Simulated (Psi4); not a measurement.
**TPSSh/def2-TZVPP (core potential) run of TlI (thallium iodide)**

Aim: the vertical ionisation energy of TlI (thallium iodide) at TPSSh/def2-TZVPP (core potential), from 2 runs. The job is set up through a QCSchema input.

Program for the calculation: Psi4 1.11.

2 further runs of the same task are left out: 2 set aside as unsound or not needed.

### Step 1. The system as given

The species is TlI (2 atoms), meant as a singlet with charge 0. As SMILES, `[I][Tl]`. The coordinates come from a PBE0-D4/def2-TZVP relaxation.

Bond lengths: I1–Tl2 2.841 Å.

### Step 2. Energy and gradient at TPSSh/def2-TZVPP (core potential)

Contents of input.json:

```json
{
 "schema_name": "qcschema_input",
 "schema_version": 1,
 "molecule": {
  "schema_name": "qcschema_molecule",
  "schema_version": 2,
  "symbols": ["I", "Tl"],
  "geometry": [0.0, 0.0, -0.0158737, 0.0, 0.0, 5.35257366],
  "molecular_charge": 0,
  "molecular_multiplicity": 1,
  "fix_symmetry": "c1"
 },
 "driver": "gradient",
 "model": {
  "method": "tpssh",
  "basis": "def2-TZVPP"
 },
 "keywords": {
  "puream": true,
  "e_convergence": 1e-09,
  "d_convergence": 1e-08,
  "scf_type": "pk",
  "dft_radial_points": 99,
  "dft_spherical_points": 590,
  "scf_properties": ["QUADRUPOLE", "MULLIKEN_CHARGES", "LOWDIN_CHARGES"]
 }
}
```

Started as:

```console
$ psi4 --qcschema input.json -n 1 --memory 2200MB
```

stdout:

```text
[...]
    !!!  WARNING: ECP capability is in beta. Please check occupations closely.  !!!
[...]
  Running in c1 symmetry.
[...]
  Nuclear repulsion =   97.793638419880111
[...]
  Multiplicity = 1
[...]
  Nalpha       = 23
  Nbeta        = 23
[...]
    Number of basis functions: 100
[...]
   @RKS iter   1:  -469.76631243545864   -2.81420e+00   9.60668e-03 ADIIS/DIIS
[...]
   @RKS iter  13:  -470.16858212222991   -1.59162e-12   5.16999e-09 DIIS
[...]
    Orbital Energies [Eh]
    ---------------------
    Doubly Occupied:
       1A     -6.716171     2A     -4.964822     3A     -4.747637
       4A     -4.744817     5A     -4.744817     6A     -2.953036
       7A     -2.953036     8A     -2.946706     9A     -1.821506
      10A     -1.820393    11A     -1.820393    12A     -1.817898
      13A     -1.817895    14A     -0.646389    15A     -0.631452
      16A     -0.631452    17A     -0.626008    18A     -0.626008
      19A     -0.605737    20A     -0.392119    21A     -0.234064
      22A     -0.233510    23A     -0.233510
[...]
  @RKS Final Energy:  -470.16858212222991
   => Energetics <=
    Nuclear Repulsion Energy =             97.7936384198801107
    One-Electron Energy =               -1015.6568420604893390
    Two-Electron Energy =                 481.2265954576287186
    DFT Exchange-Correlation Energy =     -33.5319739392494185
    Empirical Dispersion Energy =           0.0000000000000000
    VV10 Nonlocal Energy =                  0.0000000000000000
    Total Energy =                       -470.1685821222299069
[...]
 Multipole Moments:
 ------------------------------------------------------------------------------------
     Multipole            Electronic (a.u.)      Nuclear  (a.u.)        Total (a.u.)
 ------------------------------------------------------------------------------------
 L = 1.  Multiply by 2.5417464519 to convert [e a0] to [Debye]
 Dipole X            :          0.0000004            0.0000000            0.0000004
 Dipole Y            :         -0.0000002            0.0000000           -0.0000002
 Dipole Z            :         41.5515764          -39.7825265            1.7690499
 Magnitude           :                                                    1.7690499
 L = 2.  Multiply by 1.3450342976 to convert [e a0^2] to [Debye ang]
 Quadrupole XX       :        -38.5343750            0.0000000          -38.5343750
 Quadrupole XY       :         -0.0000000            0.0000000           -0.0000000
[...]
  Mulliken Charges: (a.u.)
   Center  Symbol    Alpha    Beta     Spin     Total
       1     I    12.73166 12.73166  0.00000 -0.46333
       2    TL    10.26834 10.26834  0.00000  0.46333
   Total alpha = 23.00000, Total beta = 23.00000, Total charge =  0.00000
  Lowdin Charges: (a.u.)
   Center  Symbol    Alpha    Beta     Spin     Total
       1     I    12.55525 12.55525  0.00000 -0.11050
       2    TL    10.44475 10.44475  0.00000  0.11050
  Total alpha = 23.00000, Total beta = 23.00000, Total charge =  0.00000
[...]
  -Total Gradient:
     Atom            X                  Y                   Z
    ------   -----------------  -----------------  -----------------
       1       -0.000000001297     0.000000000797     0.001756154242
       2        0.000000001301    -0.000000000799    -0.001787740741
[...]
```

The result, in JSON:

```text
{
 "driver": "gradient",
 "model": {
  "method": "tpssh",
  "basis": "def2-TZVPP"
 },
 "success": true,
 "return_result": [-1.2974616836786515e-09, 7.966767466705259e-10, 0.0017561542424323062, 1.3011567545814191e-09, -7.988998334718129e-10, -0.0017877407413156438],
 "properties": {
  "calcinfo_nbasis": 100,
  "calcinfo_nmo": 100,
  "calcinfo_nalpha": 23,
  "calcinfo_nbeta": 23,
  "calcinfo_natom": 2,
  "nuclear_repulsion_energy": 97.79363841988011,
  "return_energy": -470.1685821222299,
  "return_gradient": [-1.2974616836786515e-09, 7.966767466705259e-10, 0.0017561542424323062, 1.3011567545814191e-09, -7.988998334718129e-10, -0.0017877407413156438],
  "scf_one_electron_energy": -1015.6568420604893,
  "scf_two_electron_energy": 481.2265954576287,
  "scf_xc_energy": -33.53197393924942,
  "scf_dipole_moment": [3.657729926918799e-07, -2.2610904996785767e-07, 1.7690498765304454],
  "scf_total_energy": -470.1685821222299,
  "scf_total_gradient": [-1.2974616836786515e-09, 7.966767466705259e-10, 0.0017561542424323062, 1.3011567545814191e-09, -7.988998334718129e-10, -0.0017877407413156438],
  "scf_iterations": 13
 }
}
```

It took 37 s on 1 thread of AMD EPYC 7R43 (Zen 3), shared host; peak memory 0.98 GiB.

### Step 3. The doublet cation, same level

Contents of itl.json:

```json
{
 "schema_name": "qcschema_input",
 "schema_version": 1,
 "molecule": {
  "schema_name": "qcschema_molecule",
  "schema_version": 2,
  "symbols": ["I", "Tl"],
  "geometry": [0.0, 0.0, -0.0158737, 0.0, 0.0, 5.35257366],
  "molecular_charge": 1,
  "molecular_multiplicity": 2,
  "fix_symmetry": "c1"
 },
 "driver": "gradient",
 "model": {
  "method": "tpssh",
  "basis": "def2-TZVPP"
 },
 "keywords": {
  "reference": "uks",
  "puream": true,
  "e_convergence": 1e-09,
  "d_convergence": 1e-08,
  "scf_type": "pk",
  "dft_radial_points": 99,
  "dft_spherical_points": 590,
  "maxiter": 100,
  "scf_properties": ["WIBERG_LOWDIN_INDICES", "MULLIKEN_CHARGES", "QUADRUPOLE"]
 }
}
```

Started as:

```console
$ psi4 --qcschema itl.json -n 1 --memory 2200MB
```

stdout, shortened:

```text
[...]
    !!!  WARNING: ECP capability is in beta. Please check occupations closely.  !!!
[...]
  Running in c1 symmetry.
[...]
  Nuclear repulsion =   97.793638419880111
[...]
  Multiplicity = 2
[...]
  Nalpha       = 23
  Nbeta        = 22
[...]
    Number of basis functions: 100
[...]
   @UKS iter   1:  -469.57669407372344   -2.62458e+00   8.23406e-03 DIIS/ADIIS
[...]
   @UKS iter  21:  -469.84268927248769    3.42766e-11   9.38475e-09 DIIS
[...]
   @S^2 Observed:                7.551844910E-01
[...]
  @UKS Final Energy:  -469.84268927248769
   => Energetics <=
    Nuclear Repulsion Energy =             97.7936384198801107
    One-Electron Energy =               -1004.5248895185055744
    Two-Electron Energy =                 470.1962306204113702
    DFT Exchange-Correlation Energy =     -33.3076687942736385
    Empirical Dispersion Energy =           0.0000000000000000
    VV10 Nonlocal Energy =                  0.0000000000000000
    Total Energy =                       -469.8426892724876893
[...]
 Multipole Moments:
 ------------------------------------------------------------------------------------
     Multipole            Electronic (a.u.)      Nuclear  (a.u.)        Total (a.u.)
 ------------------------------------------------------------------------------------
 L = 1.  Multiply by 2.5417464519 to convert [e a0] to [Debye]
 Dipole X            :         -0.0000761            0.0000000           -0.0000761
 Dipole Y            :          0.0000577            0.0000000            0.0000577
 Dipole Z            :         40.7536828          -39.7825265            0.9711563
 Magnitude           :                                                    0.9711563
 L = 2.  Multiply by 1.3450342976 to convert [e a0^2] to [Debye ang]
 Quadrupole XX       :        -34.9199321            0.0000000          -34.9199321
 Quadrupole XY       :         -0.0000007            0.0000000           -0.0000007
[...]
  Mulliken Charges: (a.u.)
   Center  Symbol    Alpha    Beta     Spin     Total
[...]
  -Total Gradient:
     Atom            X                  Y                   Z
    ------   -----------------  -----------------  -----------------
       1        0.000000020425    -0.000000015481     0.004987491520
       2       -0.000000024601     0.000000018642    -0.004975807440
[...]
```

The result, in JSON:

```text
{
 "driver": "gradient",
 "model": {
  "method": "tpssh",
  "basis": "def2-TZVPP"
 },
 "success": true,
 "return_result": [2.0425327378509558e-08, -1.5480591206229458e-08, 0.004987491520263121, -2.460069071065422e-08, 1.864213827780182e-08, -0.004975807440001298],
 "properties": {
  "calcinfo_nbasis": 100,
  "calcinfo_nmo": 100,
  "calcinfo_nalpha": 23,
  "calcinfo_nbeta": 22,
  "calcinfo_natom": 2,
  "nuclear_repulsion_energy": 97.79363841988011,
  "return_energy": -469.8426892724877,
  "return_gradient": [2.0425327378509558e-08, -1.5480591206229458e-08, 0.004987491520263121, -2.460069071065422e-08, 1.864213827780182e-08, -0.004975807440001298],
  "scf_one_electron_energy": -1004.5248895185056,
  "scf_two_electron_energy": 470.19623062041137,
  "scf_xc_energy": -33.30766879427364,
  "scf_dipole_moment": [-7.614550122295348e-05, 5.7654181271829484e-05, 0.9711563093071263],
  "scf_total_energy": -469.8426892724877,
  "scf_total_gradient": [2.0425327378509558e-08, -1.5480591206229458e-08, 0.004987491520263121, -2.460069071065422e-08, 1.864213827780182e-08, -0.004975807440001298],
  "scf_iterations": 21
 }
}
```

Run time: 62 s. Hardware: 1 thread of AMD EPYC 7R43 (Zen 3), shared host; peak memory 0.98 GiB.

### Step 4. Results

Level: TPSSh/def2-TZVPP (core potential).

| quantity | value |
| --- | --- |
| singlet TlI: total energy | -470.16858 Eh |
| singlet TlI: dipole moment | 4.50 D |
| singlet TlI: HOMO energy | -6.35 eV |
| singlet TlI: LUMO energy | -2.18 eV |
| singlet TlI: HOMO–LUMO gap | 4.17 eV |
| singlet TlI: largest force on an atom | 0.092 eV/Å |
| doublet cation: total energy | -469.84269 Eh |
| doublet cation: HOMO energy (highest over α and β) | -12.34 eV |
| doublet cation: LUMO energy (lowest over α and β) | -11.38 eV |
| doublet cation: ⟨S²⟩ | 0.755 |
| doublet cation: largest force on an atom | 0.256 eV/Å |
| vertical ionisation energy (to the doublet cation) | 8.868 eV |

In words: The vertical ionisation energy comes to 8.87 eV (856 kJ/mol). −ε(HOMO) before ionisation, 6.35 eV, is 2.51 eV below this ionisation energy.
